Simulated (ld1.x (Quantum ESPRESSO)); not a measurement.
# Pseudopotential generation for Tb: PAW, PBEsol

Aim: build the potential from the settings below, then test how well it stands in for the atom: other configurations, scattering, ghost states and the plane-wave cutoff that it needs.

The numbers are computed with ld1.x (Quantum ESPRESSO) 7.5 (PBEsol, scalar-relativistic, spin-unpolarised reference atom).

## Step 1: The atom and the settings

The settings as typed:

```json
{
 "element": "terbium (Tb, Z = 65)",
 "type": "PAW",
 "frozen core": "[Kr] 4d10",
 "valence charge": "19",
 "reference configuration": "4f8 5s2 5p6 5d1 6s2 6p0",
 "partial waves": "5s (bound): rcut 1.70, rcutus 1.95 bohr; 6s (bound): rcut 1.70, rcutus 1.95 bohr; 5p (bound): rcut 2.00, rcutus 2.80 bohr; 6p (bound, empty): rcut 2.00, rcutus 2.80 bohr; 5d (bound): rcut 2.10, rcutus 2.40 bohr; 5d channel at 0.4 Ry: rcut 2.10, rcutus 2.40 bohr; 4f (bound): rcut 1.30, rcutus 1.65 bohr; 4f channel at 0.7 Ry: rcut 1.30, rcutus 1.65 bohr",
 "local potential": "all-electron potential smoothed inside 2.30 bohr (lloc = -1)",
 "core correction": "Bessel-smoothed model core inside 0.90 bohr",
 "augmentation charge": "PSQ, inside the norm-conserving radii"
}
```

The outer shells as boxes (Hund's rule for the drawing; the calculation is spin-unpolarised):

```
[Kr] core
4d [↑↓][↑↓][↑↓][↑↓][↑↓]
4f [↑↓][↑ ][↑ ][↑ ][↑ ][↑ ][↑ ]
5s [↑↓]
5p [↑↓][↑↓][↑↓]
5d [↑ ][  ][  ][  ][  ]
6s [↑↓]
6p [  ][  ][  ]
```

The nodes and maxima of the atom's own shells, from an earlier all-electron run, set the scale for the radii.

All-electron outer shells of the reference configuration (PBEsol, scalar-relativistic, ld1.x):

```json
{"shell": "4p", "level (eV)": "-287.26", "outermost node (bohr)": "0.28", "outermost maximum (bohr)": "0.53"}
{"shell": "4d", "level (eV)": "-153.75", "outermost node (bohr)": "0.26", "outermost maximum (bohr)": "0.55"}
{"shell": "5s", "level (eV)": "-51.30", "outermost node (bohr)": "0.64", "outermost maximum (bohr)": "1.18"}
{"shell": "5p", "level (eV)": "-27.90", "outermost node (bohr)": "0.69", "outermost maximum (bohr)": "1.33"}
{"shell": "4f", "level (eV)": "-9.00", "outermost node (bohr)": "–", "outermost maximum (bohr)": "0.55"}
{"shell": "6s", "level (eV)": "-4.22", "outermost node (bohr)": "1.57", "outermost maximum (bohr)": "3.32"}
{"shell": "5d", "level (eV)": "-2.44", "outermost node (bohr)": "0.77", "outermost maximum (bohr)": "1.94"}
{"shell": "6p", "level (eV)": "-1.31", "outermost node (bohr)": "1.89", "outermost maximum (bohr)": "4.48"}
```

## Step 2: Generating the potential

Contents of Tb.in:

```
 &input
   title='Tb', zed=65., rel=1, dft='PBESOL', iswitch=3,
   config='[Xe] 4f8 5d1 6s2 6p0',
   nld=4, rlderiv=3.05, eminld=-6.0, emaxld=5.0, deld=0.02
 /
 &inputp
   pseudotype=3, lpaw=.true., tm=.true., lloc=-1, rcloc=2.30,
   nlcc=.true., new_core_ps=.true., rcore=0.90,
   which_augfun='PSQ', rmatch_augfun_nc=.true.,
   file_pseudopw='Tb.UPF', file_wfcaegen='ae.wfc', file_wfcncgen='nc.wfc', file_beta='beta', file_chi='chi', file_wfcusgen='us.wfc'
 /
8
5S  1  0   2.00   0.00  1.70  1.95  0.0
6S  2  0   2.00   0.00  1.70  1.95  0.0
5P  2  1   6.00   0.00  2.00  2.80  0.0
6P  3  1   0.00   0.00  2.00  2.80  0.0
5D  3  2   1.00   0.00  2.10  2.40  0.0
5D  3  2   0.00   0.40  2.10  2.40  0.0
4F  4  3   8.00   0.00  1.30  1.65  0.0
4F  4  3   0.00   0.70  1.30  1.65  0.0
 &test
   configts(1)='4f8 5s2 5p6 5d1 6s2 6p0'
 /
```

Run with:

```console
$ ld1.x < Tb.in > Tb.out
```

The output, Tb.out (without the banner and most projector matrices):

```text
     Program LD1 v.7.5
     --------------------------- All-electron run ----------------------------

     Tb
     scalar relativistic calculation

     atomic number is 65.00
     dft =PBESOL   lsd =0 sic =0 latt =0  beta=0.20 tr2=1.0E-14
     Exchange-correlation= PBESOL
                           (   1   4  10   8   0   0   0)
     mesh =1263 r(mesh) =  99.54529 a.u. xmin = -7.00 dx = 0.01250
     1 Ry =  13.60569312 eV, c = 137.03599908

     n l     nl                  e(Ry)          e(Ha)          e(eV)
     1 0     1S 1( 2.00)     -3810.7064     -1905.3532    -51847.3021
     2 0     2S 1( 2.00)      -632.1449      -316.0725     -8600.7702
     2 1     2P 1( 6.00)      -561.8107      -280.9053     -7643.8234
     3 0     3S 1( 2.00)      -140.6434       -70.3217     -1913.5508
     3 1     3P 1( 6.00)      -118.9577       -59.4789     -1618.5021
     4 0     4S 1( 2.00)       -28.2628       -14.1314      -384.5357
     4 1     4P 1( 6.00)       -21.1129       -10.5564      -287.2554
     3 2     3D 1(10.00)       -90.6944       -45.3472     -1233.9603
     5 0     5S 1( 2.00)        -3.7705        -1.8852       -51.2996
     5 1     5P 1( 6.00)        -2.0507        -1.0254       -27.9012
     4 2     4D 1(10.00)       -11.3007        -5.6504      -153.7542
     4 3     4F 1( 8.00)        -0.6618        -0.3309        -9.0044
     5 2     5D 1( 1.00)        -0.1797        -0.0899        -2.4455
     6 0     6S 1( 2.00)        -0.3099        -0.1549        -4.2161
     6 1     6P 1( 0.00)        -0.0965        -0.0482        -1.3126

     final scf error:  8.0E-15 reached in  31 iterations

     Etot =  -23409.727137 Ry,  -11704.863568 Ha, -318505.563513 eV

     Ekin =   25196.544806 Ry,   12598.272403 Ha,  342816.456387 eV
     Encl =  -57191.309448 Ry,  -28595.654724 Ha, -778127.405647 eV
     Eh   =    9088.163451 Ry,    4544.081726 Ha,  123650.762967 eV
     Exc  =    -503.125946 Ry,    -251.562973 Ha,   -6845.377220 eV

     normalization and overlap integrals

     s(1S/1S) =  1.000000  <r> =   0.0215  <r2> =    0.0006  r(max) =   0.0136
     s(2S/2S) =  1.000000  <r> =   0.0915  <r2> =    0.0099  r(max) =   0.0772
     s(2P/2P) =  1.000000  <r> =   0.0809  <r2> =    0.0080  r(max) =   0.0632
     s(3S/3S) =  1.000000  <r> =   0.2395  <r2> =    0.0655  r(max) =   0.2205
     s(3P/3P) =  1.000000  <r> =   0.2382  <r2> =    0.0657  r(max) =   0.2150
     s(4S/4S) =  1.000000  <r> =   0.5410  <r2> =    0.3303  r(max) =   0.5031
     s(4P/4P) =  1.000000  <r> =   0.5728  <r2> =    0.3732  r(max) =   0.5289
     s(3D/3D) =  1.000000  <r> =   0.2166  <r2> =    0.0551  r(max) =   0.1761
     s(5S/5S) =  1.000000  <r> =   1.3064  <r2> =    1.9206  r(max) =   1.1772
     s(5P/5P) =  1.000000  <r> =   1.5342  <r2> =    2.6775  r(max) =   1.3339
     s(4D/4D) =  1.000000  <r> =   0.6216  <r2> =    0.4482  r(max) =   0.5491
     s(4F/4F) =  1.000000  <r> =   0.8408  <r2> =    0.9338  r(max) =   0.5491
     s(5D/5D) =  1.000000  <r> =   2.8381  <r2> =   10.0238  r(max) =   1.9408
     s(6S/6S) =  1.000000  <r> =   3.9196  <r2> =   17.4610  r(max) =   3.3222
     s(6P/6P) =  1.000000  <r> =   5.5371  <r2> =   35.4839  r(max) =   4.4844

     ------------------------ End of All-electron run ------------------------

     --------------------- Generating PAW atomic setup --------------------

      Generating local potential from pseudized AE potential:
      Matching radius rcloc =   2.3000

      Local pseudo, rcloc= 2.283 Estimated cut-off energy=     4.81 Ry

      Computing core charge for nlcc:

       r > 0.91 : true rho core
      Core charge pseudized with two Bessel functions
      Integrated core pseudo-charge :  22.62
      Wfc-us  5S rcutus= 1.965  Estimated cut-off energy=    14.04 Ry
      Wfc-us  6S rcutus= 1.965  Estimated cut-off energy=    27.72 Ry
      Wfc-us  5P rcutus= 2.789  Estimated cut-off energy=    11.24 Ry
      Wfc-us  6P rcutus= 2.789  Estimated cut-off energy=    21.08 Ry
      Wfc-us  5D rcutus= 2.400  Estimated cut-off energy=    19.59 Ry
      Wfc-us  5D rcutus= 2.400  Estimated cut-off energy=    21.49 Ry
      Wfc-us  4F rcutus= 1.650  Estimated cut-off energy=    59.13 Ry
      Wfc-us  4F rcutus= 1.650  Estimated cut-off energy=    99.87 Ry

     Required augmentation: PSQ   radius:    2.800000

     Q pseudized with Bessel functions
     Expected ecutrho=     356.1044 due to l1=  3   l2=  3

     Estimated PAW energy = -720.053532 Ryd

     The PAW screened D coefficients
     4.43525     1.74209     0.00000     0.00000     0.00000     0.00000
     0.00000     0.00000
     1.74209     0.61200     0.00000     0.00000     0.00000     0.00000
     0.00000     0.00000
     0.00000     0.00000    -0.90673     0.55919     0.00000     0.00000
     0.00000     0.00000
     0.00000     0.00000     0.55919     0.26375     0.00000     0.00000
     0.00000     0.00000
     0.00000     0.00000     0.00000     0.00000    -0.03452    -0.02566
     0.00000     0.00000
     0.00000     0.00000     0.00000     0.00000    -0.02566    -0.01534
     0.00000     0.00000
     0.00000     0.00000     0.00000     0.00000     0.00000     0.00000
    -2.22786    -2.64294
     0.00000     0.00000     0.00000     0.00000     0.00000     0.00000
    -2.64294    -9.20084

     The PAW descreened D coefficients (US)
    -1.44360    -0.68630     0.00000     0.00000     0.00000     0.00000
     0.00000     0.00000
    -0.68630    -0.30863     0.00000     0.00000     0.00000     0.00000
     0.00000     0.00000
     0.00000     0.00000     0.99408    -0.20015     0.00000     0.00000
     0.00000     0.00000
     0.00000     0.00000    -0.20015    -5.70499     0.00000     0.00000
     0.00000     0.00000
     0.00000     0.00000     0.00000     0.00000     0.10717     0.09231
     0.00000     0.00000
     0.00000     0.00000     0.00000     0.00000     0.09231     0.08903
     0.00000     0.00000
     0.00000     0.00000     0.00000     0.00000     0.00000     0.00000
     3.53837    -0.09783
     0.00000     0.00000     0.00000     0.00000     0.00000     0.00000
    -0.09783    -8.00641

     ------------------- End of pseudopotential generation -------------------

     [... the all-electron block is printed once more ...]


     Computing logarithmic derivative in   3.06296
     Computing logarithmic derivative in   3.06296
     Computing the partial wave expansion
     R is outside the sphere for l=    0 j= 0.00
     R is outside the sphere for l=    0 j= 0.00
     R is outside the sphere for l=    1 j= 0.00
     R is outside the sphere for l=    1 j= 0.00
     R is outside the sphere for l=    2 j= 0.00
     R is outside the sphere for l=    2 j= 0.00
     R is outside the sphere for l=    3 j= 0.00
     R is outside the sphere for l=    3 j= 0.00

     ---------------------- Testing the pseudopotential ----------------------

     Tb
     scalar relativistic calculation

     atomic number is 65.00   valence charge is 19.00
     dft = SLA  PW   PSX  PSC   lsd =0 sic =0 latt =0  beta=0.20 tr2=1.0E-14
     mesh =1263 r(mesh) =  99.54529 xmin = -7.00 dx = 0.01250

     n l     nl             e AE (Ry)        e PS (Ry)    De AE-PS (Ry)
     4 3     4F   1( 8.00)       -0.66181       -0.66172       -0.00009
     1 0     5S   1( 2.00)       -3.77045       -3.77038       -0.00007
     2 1     5P   1( 6.00)       -2.05070       -2.05065       -0.00005
     3 2     5D   1( 1.00)       -0.17974       -0.17972       -0.00002
     2 0     6S   1( 2.00)       -0.30987       -0.30986       -0.00001
     3 1     6P   1( 0.00)       -0.09648       -0.09657        0.00009

     eps = 4.9E-15  iter =  8

     Etot =  -23409.727137 Ry,  -11704.863568 Ha, -318505.563513 eV
     Etotps =  -720.053519 Ry,    -360.026760 Ha,   -9796.827214 eV

     Ekin =     487.619355 Ry,     243.809678 Ha,    6634.399306 eV
     Encl =    -942.818859 Ry,    -471.409429 Ha,  -12827.704066 eV
     Ehrt =     238.271986 Ry,     119.135993 Ha,    3241.855522 eV
     Ecxc =    -503.126001 Ry,    -251.563001 Ha,   -6845.377977 eV
     (Ecc =     -77.131948 Ry,     -38.565974 Ha,   -1049.433619 eV)

     ---------------------- End of pseudopotential test ----------------------
```

It took 1.3 s on 1 thread of Neoverse-V2, shared host. This counts the later configuration tests of the new file too.

All-electron and pseudo partial waves u(r) = r·R(r), from the program's wave files:

| r (bohr) | 4f AE | 4f PS |
| --- | --- | --- |
| 0.140 | 0.1959 | 0.0008 |
| 0.280 | 0.7042 | 0.0113 |
| 0.420 | 1.0246 | 0.0500 |
| 0.560 | 1.1008 | 0.1311 |
| 0.700 | 1.0410 | 0.2508 |
| 0.840 | 0.9293 | 0.3843 |
| 0.980 | 0.8073 | 0.4948 |
| 1.120 | 0.6923 | 0.5521 |
| 1.260 | 0.5900 | 0.5469 |
| 1.400 | 0.5014 | 0.4951 |
| 1.540 | 0.4257 | 0.4257 |
| 1.680 | 0.3616 | 0.3616 |
| 1.820 | 0.3074 | 0.3074 |
| 1.960 | 0.2618 | 0.2618 |
| 2.100 | 0.2234 | 0.2234 |
| 2.240 | 0.1910 | 0.1910 |
| 2.380 | 0.1638 | 0.1638 |
| 2.520 | 0.1407 | 0.1407 |
| 2.660 | 0.1212 | 0.1212 |
| 2.800 | 0.1047 | 0.1047 |
| 2.940 | 0.0907 | 0.0907 |
| 3.080 | 0.0787 | 0.0787 |
| 3.220 | 0.0684 | 0.0684 |
| 3.360 | 0.0596 | 0.0596 |
| 3.500 | 0.0520 | 0.0520 |
| 3.640 | 0.0455 | 0.0455 |

## Step 3: Testing the new file in other configurations

Contents of Tb.test.in:

```
 &input
   title='Tb', zed=65., rel=1, dft='PBESOL', iswitch=2,
   config='[Xe] 4f8 5d1 6s2 6p0'
 /
 &test
   file_pseudo='Tb.UPF', nconf=8,
   configts(1)='4f8 5s2 5p6 5d1 6s2 6p0',
   configts(2)='4f9 5s2 5p6 5d0 6s2 6p0',
   configts(3)='4f9 5s2 5p6 5d0 6s1 6p0',
   configts(4)='4f9 5s2 5p6 5d0 6s0 6p0',
   configts(5)='4f9 5s2 5p5 5d0 6s2 6p0',
   configts(6)='4f8 5s2 5p6 5d0 6s2 6p0',
   configts(7)='4f9 5s2 5p6 5d0.5 6s1.5 6p0',
   configts(8)='4f9 5s2 5p6 5d0 6s1.5 6p0'
 /
```

Run with:

```console
$ ld1.x < Tb.test.in > Tb.test.out
```

Tb.test.out, the pseudopotential blocks:

```text
     ---------------------- Testing the pseudopotential ----------------------

     Tb
     scalar relativistic calculation

     atomic number is 65.00   valence charge is 19.00
     dft =SLA  PW   PSX  PSC   lsd =0 sic =0 latt =0  beta=0.20 tr2=1.0E-14
     mesh =1263 r(mesh) =  99.54529 xmin = -7.00 dx = 0.01250

     n l     nl             e AE (Ry)        e PS (Ry)    De AE-PS (Ry)
     4 3     4F   1( 8.00)       -0.66181       -0.66172       -0.00009
     1 0     5S   1( 2.00)       -3.77045       -3.77038       -0.00007
     2 1     5P   1( 6.00)       -2.05070       -2.05065       -0.00005
     3 2     5D   1( 1.00)       -0.17974       -0.17972       -0.00002
     2 0     6S   1( 2.00)       -0.30987       -0.30986       -0.00001
     3 1     6P   1( 0.00)       -0.09648       -0.09657        0.00009

     eps = 5.9E-15  iter =  8

     Etot =  -23409.727137 Ry,  -11704.863568 Ha, -318505.563513 eV
     Etotps =  -720.053519 Ry,    -360.026760 Ha,   -9796.827215 eV

     Ekin =     487.619355 Ry,     243.809678 Ha,    6634.399307 eV
     Encl =    -942.818859 Ry,    -471.409430 Ha,  -12827.704068 eV
     Ehrt =     238.271986 Ry,     119.135993 Ha,    3241.855523 eV
     Ecxc =    -503.126001 Ry,    -251.563001 Ha,   -6845.377977 eV
     (Ecc =     -77.131948 Ry,     -38.565974 Ha,   -1049.433619 eV)

     ---------------------- End of pseudopotential test ----------------------
```

7 tests gave no usable energy difference (4f9 5s2 5p6 5d0 6s2 6p0; 4f9 5s2 5p6 5d0 6s1 6p0; 4f9 5s2 5p6 5d0 6s0 6p0; 4f9 5s2 5p5 5d0 6s2 6p0; others); the test run stopped with "negative rho".

## Step 4: Does it scatter like the atom?

Taken from the files of the generation run. The phase is arctan(r·u′/u) with u = r·R, unwrapped, with energies in Ry. A pole is an energy at which the radial function vanishes at the test radius. The pseudo phase is shifted by a multiple of π to meet the all-electron one at the reference energy. Levels narrower than the energy grid can be missing from the poles. Left out: s, p, where the overlap operator is not positive , so their phases aren't trusted. The last column is the largest difference on the grid between −1 and +1 Ry.

| channel | radius (bohr) | reference (Ry) | poles AE | poles PS | window around the reference with phases within 0.05 rad (Ry) | largest difference near zero (rad) |
| --- | --- | --- | --- | --- | --- | --- |
| d | 3.06 | -0.18 | 0.42 | 0.42 | below 2.4 | 0.000 |
| f | 3.06 | -0.66 | -0.64, 3.07 | -0.64, 3.08 | below 4.9 | 0.000 |

Phases (rad) along the scan:

| E (Ry) | f AE | f PS | d AE | d PS |
| --- | --- | --- | --- | --- |
| -6.00 | 1.444 | 1.444 | 1.436 | 1.436 |
| -5.48 | 1.438 | 1.438 | 1.429 | 1.429 |
| -4.96 | 1.432 | 1.432 | 1.421 | 1.422 |
| -4.44 | 1.425 | 1.425 | 1.413 | 1.413 |
| -3.92 | 1.417 | 1.417 | 1.402 | 1.402 |
| -3.40 | 1.408 | 1.408 | 1.388 | 1.388 |
| -2.88 | 1.396 | 1.396 | 1.371 | 1.371 |
| -2.36 | 1.381 | 1.381 | 1.346 | 1.347 |
| -1.84 | 1.362 | 1.362 | 1.310 | 1.310 |
| -1.32 | 1.334 | 1.334 | 1.245 | 1.245 |
| -0.80 | 1.257 | 1.257 | 1.076 | 1.076 |
| -0.28 | -1.863 | -1.863 | -0.181 | -0.181 |
| 0.24 | -1.965 | -1.965 | -1.478 | -1.478 |
| 0.76 | -2.186 | -2.186 | -1.677 | -1.677 |
| 1.28 | -3.019 | -3.018 | -1.807 | -1.807 |
| 1.80 | -4.216 | -4.215 | -2.005 | -2.002 |
| 2.32 | -4.543 | -4.542 | -2.640 | -2.603 |
| 2.84 | -4.673 | -4.671 | -4.004 | -3.950 |
| 3.36 | -4.755 | -4.753 | -4.422 | -4.396 |
| 3.88 | -4.832 | -4.826 | -4.562 | -4.543 |
| 4.40 | -4.938 | -4.923 | -4.635 | -4.616 |
| 4.92 | -5.186 | -5.127 | -4.683 | -4.662 |

## Step 5: Plane-wave convergence, by spherical Bessel functions

This step uses the generator's waves and projectors in a separate script. Basis: spherical Bessel functions vanishing at 20 bohr, q² up to the cutoff; potential fixed at the reference.

No cutoffs are read. The overlap operator is not positive in s, p (lowest eigenvalue -0.877), so the test is not defined there. The ghost test is not conclusive.

## Step 6: What came out

```
                                                quantity                        value
                                                 cutoffs               not determined
                                            bound ghosts               not determined
                                     configuration tests  no usable energy difference
largest phase difference near zero energy, channels read                    0.000 rad
         lowest eigenvalue of the overlap (Bessel basis)                   -0.877 (p)
               density cutoff estimated by the generator                       356 Ry
```

In words: The overlap operator is not positive definite in s, p, so a plane-wave run would break down once the basis is large enough. The test run broke off, so later configurations gave nothing; no test gave an energy difference. No cutoffs are read. Ghosts could not be judged. Near zero energy the phases of the channels with partial waves that could be evaluated agree within 0.001 rad.
